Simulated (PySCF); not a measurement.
# CH7BClPSi: the cost of one run

The runs use PySCF 2.14.0, with density-fitted response routines of our own; the level of theory stands in each step. All values are computed, except where a source is named. Atoms count from 0, in the outputs and in this text.

### Step 1. The molecule as given

12 atoms, charge 0, multiplicity 1; geometry from: GFN2-xTB. The atoms were then displaced at random by about 0.01 Å, so the start is not that level's minimum.

Bonds of the start (Å): B0–C1 1.52, C1–Si2 1.90, Si2–P3 2.28, Si2–Cl4 2.04, B0–H5 1.19, B0–H6 1.19, C1–H7 1.09, C1–H8 1.09, Si2–H9 1.49, P3–H10 1.36, P3–H11 1.40.

### Step 2. Relaxing the molecule at PBE0-D3(BJ)/def2-SVP

The job: settings as JSON, then the geometry in Å.

```
{"job": {"xc": "PBE0", "basis": "def2-SVP", "d3": "d3bj", "grid": 1, "shake": 0.01, "kind": "geom"}, "charge": 0, "multiplicity": 1}
B     -1.642010     0.855200    -0.136050
C     -1.135750    -0.561700    -0.366230
Si     0.576200    -0.687460     0.450140
P      2.090120     0.525820    -0.753930
Cl     1.203060    -2.626850     0.355870
H     -2.336960     1.131170     0.783580
H     -1.336590     1.737560    -0.869600
H     -0.967040    -0.794830    -1.422270
H     -1.754580    -1.329040     0.095530
H      0.529100    -0.356440     1.898600
H      3.110390     0.342270     0.131330
H      1.703740     1.736060    -0.176010
```

Launch:

```sh
OMP_NUM_THREADS=1 python probes_run.py task.json out
```

The driver reads the jobs from task.json and runs them one after another.

**Question.** How long does this first job take on 1 thread of Arm Neoverse V1, shared host, and how much memory does it need?

About 61 s, with a peak of 0.52 GiB.
